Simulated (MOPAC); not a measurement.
# A workflow on C2H6Cl2Si2 (SMILES Cl[Si]1(Cl)CC[SiH2]1), part 2 of 3

MOPAC 23.2.5. The steps go on from the part before.

## 4. Energy and one-electron properties at PM3 (COSMO water) (run 3)

Contents of job.mop:

```
PM3 DISP EPS=78.4 BONDS 1SCF PI AUX(PRECISION=9) THREADS=1
properties of C2H6Cl2Si2

Cl     0.482639 +1    -2.852005 +1    -1.200487 +1
Si     0.626403 +1    -1.244843 +1     0.126889 +1
Cl     2.256058 +1    -1.788480 +1     1.312583 +1
C      0.832014 +1     0.427403 +1    -0.735017 +1
C     -0.365629 +1     1.185371 +1    -0.227385 +1
Si    -1.264974 +1    -0.023227 +1     0.939148 +1
H      1.788784 +1     0.905599 +1    -0.467048 +1
H      0.838485 +1     0.318819 +1    -1.832258 +1
H     -1.035934 +1     1.501383 +1    -1.043080 +1
H     -0.080965 +1     2.102233 +1     0.313773 +1
H     -2.614757 +1    -0.451079 +1     0.492440 +1
H     -1.273981 +1     0.365751 +1     2.372136 +1
```

Command:

```sh
mopac job.mop
```

job.out:

```text
MOPAC v23.2.5
PM3 CALCULATION RESULTS

 *  PM3        - The PM3 Hamiltonian to be used
 *  EPS=78.4   - USE COSMO IMPLICIT SOLVATION MODEL
 *  1SCF       - DO 1 SCF AND THEN STOP
 *  THREADS=1  - MULTI-THREADING NOT USED
 *  AUX        - OUTPUT AUXILIARY INFORMATION
 *  DISP       - PRINT DISPERSION AND HYDROGEN BOND ENERGIES
 *  BONDS      - FINAL BOND-ORDER MATRIX TO BE PRINTED
 *  PI         - BONDS MATRIX, SPLIT INTO SIGMA-PI-DELL COMPONENTS, TO BE PRINTED
PM3 DISP EPS=78.4 BONDS 1SCF PI AUX(PRECISION=9) THREADS=1
 properties of C2H6Cl2Si2

   ATOM   CHEMICAL          X               Y               Z
  NUMBER   SYMBOL      (ANGSTROMS)     (ANGSTROMS)     (ANGSTROMS)

     1      Cl          0.48263900  *  -2.85200500  *  -1.20048700  *
     2      Si          0.62640300  *  -1.24484300  *   0.12688900  *
     3      Cl          2.25605800  *  -1.78848000  *   1.31258300  *
     4       C          0.83201400  *   0.42740300  *  -0.73501700  *
     5       C         -0.36562900  *   1.18537100  *  -0.22738500  *
     6      Si         -1.26497400  *  -0.02322700  *   0.93914800  *
     7       H          1.78878400  *   0.90559900  *  -0.46704800  *
     8       H          0.83848500  *   0.31881900  *  -1.83225800  *
     9       H         -1.03593400  *   1.50138300  *  -1.04308000  *
    10       H         -0.08096500  *   2.10223300  *   0.31377300  *
    11       H         -2.61475700  *  -0.45107900  *   0.49244000  *
    12       H         -1.27398100  *   0.36575100  *   2.37213600  *

          CARTESIAN COORDINATES

    NO.       ATOM           X           Y           Z

     1        Cl          0.4826     -2.8520     -1.2005
     2        Si          0.6264     -1.2448      0.1269
     3        Cl          2.2561     -1.7885      1.3126
     4         C          0.8320      0.4274     -0.7350
     5         C         -0.3656      1.1854     -0.2274
     6        Si         -1.2650     -0.0232      0.9391
     7         H          1.7888      0.9056     -0.4670
     8         H          0.8385      0.3188     -1.8323
     9         H         -1.0359      1.5014     -1.0431
    10         H         -0.0810      2.1022      0.3138
    11         H         -2.6148     -0.4511      0.4924
    12         H         -1.2740      0.3658      2.3721

           Empirical Formula: C2 H6 Cl2 Si2  =    12 atoms

      MOLECULAR POINT GROUP   :   Cs

      RHF CALCULATION, NO. OF DOUBLY OCCUPIED LEVELS = 18

 -------------------------------------------------------------------------------
 PM3 DISP EPS=78.4 BONDS 1SCF PI AUX(PRECISION=9) THREADS=1
 properties of C2H6Cl2Si2

     1SCF WAS SPECIFIED, SO BFGS WAS NOT USED
     SCF FIELD WAS ACHIEVED

                              PM3 CALCULATION

          FINAL HEAT OF FORMATION =        -83.75960 KCAL/MOL =    -350.45016 KJ/MOL

          TOTAL ENERGY            =     -25615.42796 KCAL/MOL = ELECTRONIC ENERGY + CORE-CORE REPULSION + SOLVATION ENERGY
          ENERGY OF ATOMS         =      25531.66836 KCAL/MOL
                              SUM =        -83.75960 KCAL/MOL
          DISPERSION ENERGY       =          0.00000 KCAL/MOL
                              SUM =        -83.75960 KCAL/MOL = FINAL HEAT OF FORMATION

          VAN DER WAALS AREA      =        169.40 SQUARE ANGSTROMS

          TOTAL ENERGY            =      -1110.79009 EV
          ELECTRONIC ENERGY       =       -885.92208 EV
          CORE-CORE REPULSION     =       -224.86800 EV

          DIELECTRIC ENERGY       =         -0.26050 EV
          COSMO AREA              =        169.40 SQUARE ANGSTROMS
          COSMO VOLUME            =        175.15 CUBIC ANGSTROMS

          IONIZATION POTENTIAL    =          8.789850 EV
          HOMO LUMO ENERGIES (EV) =         -8.790 -1.573
          NO. OF FILLED LEVELS    =         18
          MOLECULAR WEIGHT        =        157.1464         POINT GROUP:  Cs

          MOLECULAR DIMENSIONS (Angstroms)

            Atom       Atom       Distance
            H     9   Cl     3     5.21628
            H    12   Cl     1     4.88660
            H    11    H     7     4.36739

          SCF CALCULATIONS        =          2

          WALL-CLOCK TIME         =      0.016 SECONDS
          COMPUTATION TIME        =      0.017 SECONDS

   ATOM   CHEMICAL          X               Y               Z
  NUMBER   SYMBOL      (ANGSTROMS)     (ANGSTROMS)     (ANGSTROMS)

     1      Cl          0.48263900  *  -2.85200500  *  -1.20048700  *
     2      Si          0.62640300  *  -1.24484300  *   0.12688900  *
     3      Cl          2.25605800  *  -1.78848000  *   1.31258300  *
     4       C          0.83201400  *   0.42740300  *  -0.73501700  *
     5       C         -0.36562900  *   1.18537100  *  -0.22738500  *
     6      Si         -1.26497400  *  -0.02322700  *   0.93914800  *
     7       H          1.78878400  *   0.90559900  *  -0.46704800  *
     8       H          0.83848500  *   0.31881900  *  -1.83225800  *
     9       H         -1.03593400  *   1.50138300  *  -1.04308000  *
    10       H         -0.08096500  *   2.10223300  *   0.31377300  *
    11       H         -2.61475700  *  -0.45107900  *   0.49244000  *
    12       H         -1.27398100  *   0.36575100  *   2.37213600  *

                             CARTESIAN COORDINATES

   1   Cl        0.482639000    -2.852005000    -1.200487000
   2   Si        0.626403000    -1.244843000     0.126889000
   3   Cl        2.256058000    -1.788480000     1.312583000
   4    C        0.832014000     0.427403000    -0.735017000
   5    C       -0.365629000     1.185371000    -0.227385000
   6   Si       -1.264974000    -0.023227000     0.939148000
   7    H        1.788784000     0.905599000    -0.467048000
   8    H        0.838485000     0.318819000    -1.832258000
   9    H       -1.035934000     1.501383000    -1.043080000
  10    H       -0.080965000     2.102233000     0.313773000
  11    H       -2.614757000    -0.451079000     0.492440000
  12    H       -1.273981000     0.365751000     2.372136000

           Empirical Formula: C2 H6 Cl2 Si2  =    12 atoms

      MOLECULAR POINT GROUP   :   Cs

                  EIGENVALUES
 -55.60259 -54.98484 -33.43796 -21.97358 -15.73239 -15.71660 -14.67917 -14.29001
 -12.76444 -12.65206 -12.23086 -11.76964 -11.18986 -11.04436 -10.95279 -10.83537
  -9.75371  -8.78985  -1.57263  -0.14699  -0.01454   0.67006   1.15518   1.84925
   2.28526   4.11984   4.27588   4.43386   4.97326   5.04434

              NET ATOMIC CHARGES AND DIPOLE CONTRIBUTIONS

  ATOM NO.   TYPE          CHARGE      No. of ELECS.   s-Pop       p-Pop
    1         Cl          -0.357286        7.3573     1.97051     5.38678
    2         Si           0.675242        3.3248     1.11990     2.20486
    3         Cl          -0.355061        7.3551     1.97041     5.38465
    4          C          -0.258002        4.2580     1.18198     3.07603
    5          C          -0.217242        4.2172     1.16810     3.04914
    6         Si           0.401453        3.5985     1.03590     2.56265
    7          H           0.087487        0.9125     0.91251
    8          H           0.086842        0.9132     0.91316
    9          H           0.077231        0.9228     0.92277
   10          H           0.076916        0.9231     0.92308
   11          H          -0.108934        1.1089     1.10893
   12          H          -0.108647        1.1086     1.10865
 DIPOLE           X         Y         Z       TOTAL
 POINT-CHG.    -3.013     3.988     0.465     5.020
 HYBRID         0.476     0.262    -0.451     0.706
 SUM           -2.537     4.250     0.014     4.950

          ATOMIC ORBITAL ELECTRON POPULATIONS

     Atom    s        px        py        pz
    1 Cl   1.97051   1.96464   1.66694   1.75520
    2 Si   1.11990   0.79250   0.70646   0.70590
    3 Cl   1.97041   1.64764   1.93203   1.80499
    4  C   1.18198   1.00267   1.03322   1.04014
    5  C   1.16810   1.00185   1.00706   1.04024
    6 Si   1.03590   0.88358   0.81453   0.86454
    7  H   0.91251
    8  H   0.91316
    9  H   0.92277
   10  H   0.92308
   11  H   1.10893
   12  H   1.10865

          SIGMA-PI BOND-ORDER MATRIX

                 S-SIGMA    P-SIGMA      P-PI     S-SIGMA    P-SIGMA      P-PI
                 Cl  1      Cl  1      Cl  1      Si  2      Si  2      Si  2
------------------------------------------------------------------------------
 S-SIGMA Cl  1   0.042644
 P-SIGMA Cl  1   0.000000   0.799900
   P-PI  Cl  1   0.000000   0.000000   0.108569
 S-SIGMA Si  2   0.004757   0.171318   0.001120   0.942487
 P-SIGMA Si  2   0.035888   0.554969   0.000558   0.000000   2.296827
   P-PI  Si  2   0.000013   0.000033   0.078344   0.000000   0.000000   0.383782
 S-SIGMA Cl  3   0.000001   0.000563   0.000415   0.004786   0.035968   0.000014
 P-SIGMA Cl  3   0.000567   0.029389   0.000172   0.172446   0.555164   0.000027
   P-PI  Cl  3   0.000417   0.000161   0.008391   0.001110   0.000567   0.079176
 S-SIGMA  C  4   0.000001   0.002180   0.002682   0.038563   0.174431   0.006570
 P-SIGMA  C  4   0.000101   0.014170   0.000343   0.234681   0.448839   0.008584
   P-PI   C  4   0.000284   0.000246   0.001212   0.003849   0.000698   0.026432
 S-SIGMA  C  5   0.000046   0.000790   0.000709   0.002205   0.001901   0.000286
 P-SIGMA  C  5   0.000058   0.001293   0.000903   0.012663   0.001340   0.000108
   P-PI   C  5   0.000044   0.000702   0.000899   0.001069   0.000502   0.003375
 S-SIGMA Si  6   0.000041   0.001385   0.004448   0.020825   0.107420   0.039274
 P-SIGMA Si  6   0.000020   0.010916   0.003855   0.193986   0.322351   0.085367
   P-PI  Si  6   0.000120   0.005125   0.001316   0.066544   0.053534   0.031611
 S-SIGMA  H  7   0.000117   0.002280   0.000915   0.001368   0.000148   0.007938
 S-SIGMA  H  8   0.000013   0.000282   0.001219   0.001349   0.000137   0.007902
 S-SIGMA  H  9   0.000001   0.000328   0.000219   0.004758   0.001153   0.000181
 S-SIGMA  H 10   0.000002   0.000292   0.000033   0.005034   0.001204   0.000178
 S-SIGMA  H 11   0.000020   0.000380   0.000749   0.000027   0.000024   0.004165
 S-SIGMA  H 12   0.000132   0.003100   0.000069   0.000032   0.000030   0.004206

                 S-SIGMA    P-SIGMA      P-PI     S-SIGMA    P-SIGMA      P-PI
                 Cl  3      Cl  3      Cl  3       C  4       C  4       C  4
------------------------------------------------------------------------------
 S-SIGMA Cl  3   0.042746
 P-SIGMA Cl  3   0.000000   0.801446
   P-PI  Cl  3   0.000000   0.000000   0.109516
 S-SIGMA  C  4   0.000002   0.002150   0.002721   0.964337
 P-SIGMA  C  4   0.000095   0.014162   0.000374   0.000000   2.910142
   P-PI   C  4   0.000287   0.000231   0.001234   0.000000   0.000000   0.081864
 S-SIGMA  C  5   0.000049   0.000859   0.000708   0.034566   0.186610   0.000120
 P-SIGMA  C  5   0.000063   0.001397   0.000912   0.189696   0.567008   0.000599
   P-PI   C  5   0.000044   0.000704   0.000891   0.000027   0.000619   0.027182
 S-SIGMA Si  6   0.000041   0.001388   0.004494   0.001628   0.007098   0.002006
 P-SIGMA Si  6   0.000020   0.011127   0.003892   0.000041   0.000204   0.000103
   P-PI  Si  6   0.000120   0.005120   0.001310   0.000001   0.000765   0.011492
 S-SIGMA  H  7   0.000014   0.000292   0.001181   0.253154   0.711450   0.001581
 S-SIGMA  H  8   0.000114   0.002206   0.000904   0.253047   0.711624   0.001568
 S-SIGMA  H  9   0.000002   0.000280   0.000028   0.000245   0.000616   0.000383
 S-SIGMA  H 10   0.000001   0.000363   0.000228   0.000246   0.000606   0.000391
 S-SIGMA  H 11   0.000129   0.003024   0.000074   0.001227   0.001127   0.000980
 S-SIGMA  H 12   0.000019   0.000379   0.000741   0.001158   0.001066   0.000986

                 S-SIGMA    P-SIGMA      P-PI     S-SIGMA    P-SIGMA      P-PI
                  C  5       C  5       C  5      Si  6      Si  6      Si  6
------------------------------------------------------------------------------
 S-SIGMA  C  5   0.969735
 P-SIGMA  C  5   0.000000   2.937293
   P-PI   C  5   0.000000   0.000000   0.055733
 S-SIGMA Si  6   0.041003   0.232206   0.000040   0.995883
 P-SIGMA Si  6   0.187875   0.484018   0.000520   0.000000   2.723511
   P-PI  Si  6   0.004100   0.002927   0.014574   0.000000   0.000000   0.205552
 S-SIGMA  H  7   0.000223   0.000802   0.000295   0.003197   0.002386   0.000562
 S-SIGMA  H  8   0.000227   0.000802   0.000301   0.003352   0.002486   0.000548
 S-SIGMA  H  9   0.253777   0.717109   0.001776   0.002074   0.000006   0.002863
 S-SIGMA  H 10   0.253680   0.716999   0.001778   0.002086   0.000007   0.002889
 S-SIGMA  H 11   0.000000   0.003188   0.000194   0.260946   0.707162   0.000015
 S-SIGMA  H 12   0.000000   0.003201   0.000198   0.260931   0.707170   0.000015

                 S-SIGMA    S-SIGMA    S-SIGMA    S-SIGMA    S-SIGMA    S-SIGMA
                  H  7       H  8       H  9       H 10       H 11       H 12
------------------------------------------------------------------------------
 S-SIGMA  H  7   0.992346
 S-SIGMA  H  8   0.000050   0.992458
 S-SIGMA  H  9   0.002398   0.001547   0.994035
 S-SIGMA  H 10   0.001547   0.002308   0.000299   0.994084
 S-SIGMA  H 11   0.000008   0.000463   0.000607   0.003304   0.988133
 S-SIGMA  H 12   0.000439   0.000009   0.003384   0.000610   0.000320   0.988196

          BONDING CONTRIBUTION OF EACH M.O.

  0.1595  0.1494  1.8343  1.8796  2.0050  1.8490  2.0078  1.5491  1.6407  1.5182
  1.9242  0.5826  0.6288  0.1128  1.7895  0.3047  1.7435  1.6424 -2.1621 -1.9403
 -1.6409 -1.8934 -1.9943 -1.9210 -1.9273 -1.9508 -2.0070 -1.9859 -1.9247 -1.9736

            (VALENCIES)   BOND ORDERS

     1 Cl     (0.951)     2 Si 0.847     3 Cl 0.040     6 Si 0.027     4  C 0.021

     2 Si     (3.623)     4  C 0.943     6 Si 0.921     3 Cl 0.849     1 Cl 0.847     5  C 0.023

     3 Cl     (0.954)     2 Si 0.849     1 Cl 0.040     6 Si 0.028     4  C 0.021

     4  C     (3.956)     5  C 1.006     7  H 0.966     8  H 0.966     2 Si 0.943     6 Si 0.023     3 Cl 0.021
                          1 Cl 0.021

     5  C     (3.963)     4  C 1.006     9  H 0.973    10  H 0.972     6 Si 0.967     2 Si 0.023

     6 Si     (3.925)    11  H 0.968    12  H 0.968     5  C 0.967     2 Si 0.921     3 Cl 0.028     1 Cl 0.027
                          4  C 0.023

     7  H     (0.992)     4  C 0.966

     8  H     (0.992)     4  C 0.966

     9  H     (0.994)     5  C 0.973

    10  H     (0.994)     5  C 0.972

    11  H     (0.988)     6 Si 0.968

    12  H     (0.988)     6 Si 0.968

 *                    *
 * JOB ENDED NORMALLY *
 *                    *

 TOTAL JOB TIME:             0.03 SECONDS

 == MOPAC DONE ==
```

Wall time 0.04 s (1 thread of Arm Neoverse N1, shared host).

Atomic charges (e):

| atom | program's own |
| --- | --- |
| Cl1 | -0.357 |
| Si2 | +0.675 |
| Cl3 | -0.355 |
| C4 | -0.258 |
| C5 | -0.217 |
| Si6 | +0.401 |
| H7 | +0.087 |
| H8 | +0.087 |
| H9 | +0.077 |
| H10 | +0.077 |
| H11 | -0.109 |
| H12 | -0.109 |

## 5. The triplet: a single-point energy at PM3 (COSMO water) (run 4)

Contents of calc.mop:

```
UHF 1SCF EPS=78.4 TRIPLET DISP PM3 AUX(PRECISION=6) THREADS=1
C2H6Cl2Si2 charge 0

Cl     0.482639 1    -2.852005 1    -1.200487 1
Si     0.626403 1    -1.244843 1     0.126889 1
Cl     2.256058 1    -1.788480 1     1.312583 1
C      0.832014 1     0.427403 1    -0.735017 1
C     -0.365629 1     1.185371 1    -0.227385 1
Si    -1.264974 1    -0.023227 1     0.939148 1
H      1.788784 1     0.905599 1    -0.467048 1
H      0.838485 1     0.318819 1    -1.832258 1
H     -1.035934 1     1.501383 1    -1.043080 1
H     -0.080965 1     2.102233 1     0.313773 1
H     -2.614757 1    -0.451079 1     0.492440 1
H     -1.273981 1     0.365751 1     2.372136 1
```

Command:

```sh
mopac calc.mop
```

calc.out, cut to the lines that bear on the results:

```text
MOPAC v23.2.5
PM3 CALCULATION RESULTS
[...]
           Empirical Formula: C2 H6 Cl2 Si2  =    12 atoms
      MOLECULAR POINT GROUP   :   Cs
[...]
     SCF FIELD WAS ACHIEVED
[...]
                              SUM =        -41.51836 KCAL/MOL = FINAL HEAT OF FORMATION
          VAN DER WAALS AREA      =        169.40 SQUARE ANGSTROMS
          TOTAL ENERGY            =      -1108.95833 EV
          ELECTRONIC ENERGY       =       -884.09033 EV
          CORE-CORE REPULSION     =       -224.86800 EV
          DIELECTRIC ENERGY       =         -0.24005 EV
          COSMO AREA              =        169.40 SQUARE ANGSTROMS
          COSMO VOLUME            =        175.15 CUBIC ANGSTROMS
          IONIZATION POTENTIAL    =          7.118010 EV
          ALPHA SOMO LUMO (EV)    =         -7.118 -0.513
          BETA  SOMO LUMO (EV)    =         -9.673 -3.487
[...]
 DIPOLE           X         Y         Z       TOTAL
 POINT-CHG.    -1.825     3.580    -0.198     4.023
 HYBRID         0.463     0.931    -0.729     1.270
 SUM           -1.363     4.511    -0.927     4.803
[...]
                    (S**2)  =    2.022156
[...]
 * JOB ENDED NORMALLY *
[...]
```

It took 0.04 s on 1 thread of Arm Neoverse N1, shared host.

[end of part 2 of 3]
